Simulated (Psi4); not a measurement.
**AgI (SMILES [Ag][I]) at KMLYP/def2-SV(P) (density fitting, core potential)**

Aim: the vertical electron affinity of AgI at KMLYP/def2-SV(P) (density fitting, core potential), from 2 runs. 

The calculation is run with Psi4 1.11.

2 further runs of the same task are left out: 1 that didn't finish, 1 set aside as unsound or not needed.

### 1 The molecule

AgI: 2 atoms, total charge 0, spin state singlet. As SMILES, `[Ag][I]`. Geometry: the measured bond length.

Bond lengths: Ag1–I2 2.545 Å.

### 2 Energy and gradient at KMLYP/def2-SV(P) (density fitting, core potential)

agi.xyz

```xyz
2
AgI
Ag     0.000000     0.000000     0.000000
I      0.000000     0.000000     2.544621
```

run.py

```python
import psi4

psi4.set_memory('1600 MB')
psi4.set_num_threads(1)
psi4.set_output_file('agi.out', False)

with open('agi.xyz') as f:
    atoms = ''.join(f.readlines()[2:])
mol = psi4.geometry('0 1\n' + atoms + '')

psi4.set_options({
    'basis': 'def2-SV(P)',
    'reference': 'rks',
    'scf_type': 'df',
})

e_tot = psi4.gradient("KMLYP", molecule=mol)
print('gradient / Eh bohr^-1')
print(e_tot.np.round(6))
```

Launch:

```bash
python run.py
```

agi.out:

```text
[...]
    !!!  WARNING: ECP capability is in beta. Please check occupations closely.  !!!
[...]
  Running in c2v symmetry.
[...]
  Nuclear repulsion =   98.780594465050001
[...]
  Multiplicity = 1
[...]
  Nalpha       = 22
  Nbeta        = 22
[...]
    Number of basis functions: 50
[...]
   @DF-RKS iter   1:  -444.68774288068090   -3.22446e+00   1.94223e-02 DIIS/ADIIS
[...]
   @DF-RKS iter  12:  -444.92017712212356    0.00000e+00   1.25461e-09 DIIS
[...]
    Orbital Energies [Eh]
    ---------------------
    Doubly Occupied:
       1A1    -7.213076     2A1    -5.162329     1B1    -5.154098
       1B2    -5.154098     3A1    -4.072923     4A1    -2.603431
       2B1    -2.597997     2B2    -2.597997     5A1    -2.057666
       3B1    -2.054647     3B2    -2.054647     1A2    -2.047120
       6A1    -2.047105     7A1    -0.764122     8A1    -0.498062
       4B1    -0.492758     4B2    -0.492758     9A1    -0.482632
       2A2    -0.482631    10A1    -0.337418     5B2    -0.303373
       5B1    -0.303373
[...]
  @DF-RKS Final Energy:  -444.92017712212356
   => Energetics <=
    Nuclear Repulsion Energy =             98.7805944650500010
    One-Electron Energy =                -977.2153344668383852
    Two-Electron Energy =                 450.9486682339778554
    DFT Exchange-Correlation Energy =     -17.4341053543129867
    Empirical Dispersion Energy =           0.0000000000000000
    VV10 Nonlocal Energy =                  0.0000000000000000
    Total Energy =                       -444.9201771221235617
[...]
 Multipole Moments:
 ------------------------------------------------------------------------------------
     Multipole            Electronic (a.u.)      Nuclear  (a.u.)        Total (a.u.)
 ------------------------------------------------------------------------------------
 L = 1.  Multiply by 2.5417464519 to convert [e a0] to [Debye]
 Dipole X            :          0.0000000            0.0000000            0.0000000
 Dipole Y            :          0.0000000            0.0000000            0.0000000
 Dipole Z            :         -7.6056654            5.3769451           -2.2287204
 Magnitude           :                                                    2.2287204
[...]
  -Total Gradient:
     Atom            X                  Y                   Z
    ------   -----------------  -----------------  -----------------
       1        0.000000000000     0.000000000000     0.004286786735
       2        0.000000000000    -0.000000000000    -0.004173898902
[...]
```

On the terminal:

```text
gradient / Eh bohr^-1
[[ 0.        0.        0.004287]
 [ 0.       -0.       -0.004174]]
```

Wall time 4.5 s (1 thread of Intel Xeon at 2.60GHz (Ice Lake), shared host); peak memory 0.26 GiB.

### 3 The doublet anion at the same level

input.in

```
memory 1600 mb

molecule m {
  -1 2
  Ag     0.00000000     0.00000000     0.00000000
  I      0.00000000     0.00000000     4.80863678
  units au
}

set {
  basis def2-SV(P)
  reference uks
  scf_type df
}

result = gradient("kmlyp")
```

Launch:

```bash
psi4 -n 1 input.in input.out
```

input.out:

```text
[...]
    !!!  WARNING: ECP capability is in beta. Please check occupations closely.  !!!
[...]
  Running in c2v symmetry.
[...]
  Nuclear repulsion =   98.780594528497545
[...]
  Multiplicity = 2
[...]
  Nalpha       = 23
  Nbeta        = 22
[...]
    Number of basis functions: 50
[...]
   @DF-UKS iter   1:  -444.69348877396953   -3.20629e+00   2.08458e-02 DIIS/ADIIS
[...]
   @DF-UKS iter  13:  -444.98013134645822   -6.25278e-13   2.66675e-09 DIIS
[...]
   @S^2 Observed:                7.519690257E-01
[...]
    Orbital Energies [Eh]
    ---------------------
    Alpha Occupied:
       1A1    -7.037606     2A1    -4.984567     1B2    -4.979840
       1B1    -4.979840     3A1    -3.842612     4A1    -2.369803
       2B2    -2.366532     2B1    -2.366532     5A1    -1.879953
       3B2    -1.878079     3B1    -1.878079     1A2    -1.874008
       6A1    -1.873993     7A1    -0.594800     8A1    -0.278178
       4B1    -0.262625     4B2    -0.262625     9A1    -0.252205
       2A2    -0.252204    10A1    -0.161701     5B2    -0.136944
       5B1    -0.136944    11A1    -0.023040
    Alpha Virtual:
       6B1     0.159128     6B2     0.159128    12A1     0.200985
[...]
  @DF-UKS Final Energy:  -444.98013134645822
   => Energetics <=
    Nuclear Repulsion Energy =             98.7805945284975451
    One-Electron Energy =                -985.9359678721945102
    Two-Electron Energy =                 459.7107280282423858
    DFT Exchange-Correlation Energy =     -17.5354860310036216
    Empirical Dispersion Energy =           0.0000000000000000
    VV10 Nonlocal Energy =                  0.0000000000000000
    Total Energy =                       -444.9801313464582222
[...]
 Multipole Moments:
 ------------------------------------------------------------------------------------
     Multipole            Electronic (a.u.)      Nuclear  (a.u.)        Total (a.u.)
 ------------------------------------------------------------------------------------
 L = 1.  Multiply by 2.5417464519 to convert [e a0] to [Debye]
 Dipole X            :          0.0000000            0.0000000            0.0000000
 Dipole Y            :          0.0000000            0.0000000            0.0000000
 Dipole Z            :         -4.5944956            5.3769450            0.7824494
 Magnitude           :                                                    0.7824494
[...]
  -Total Gradient:
     Atom            X                  Y                   Z
    ------   -----------------  -----------------  -----------------
       1        0.000000000000    -0.000000000000     0.028505527587
       2        0.000000000000     0.000000000000    -0.028393523068
[...]
```

Wall time 5.4 s (1 thread of Intel Xeon at 2.60GHz (Ice Lake), shared host); peak memory 0.26 GiB.

### 4 What came out

At KMLYP/def2-SV(P) (density fitting, core potential):

| quantity | value |
| --- | --- |
| singlet AgI: total energy | -444.92018 Eh |
| singlet AgI: dipole moment | 5.66 D |
| singlet AgI: HOMO energy | -8.26 eV |
| singlet AgI: LUMO energy | -2.59 eV |
| singlet AgI: HOMO–LUMO gap | 5.66 eV |
| singlet AgI: largest force on an atom | 0.220 eV/Å |
| doublet anion: total energy | -444.98013 Eh |
| doublet anion: HOMO energy (highest over α and β) | -0.63 eV |
| doublet anion: LUMO energy (lowest over α and β) | 3.05 eV |
| doublet anion: ⟨S²⟩ | 0.752 |
| doublet anion: largest force on an atom | 1.466 eV/Å |
| vertical electron affinity (to the doublet anion) | 1.631 eV |

At fixed nuclei the extra electron is bound by 1.63 eV (38 kcal/mol).
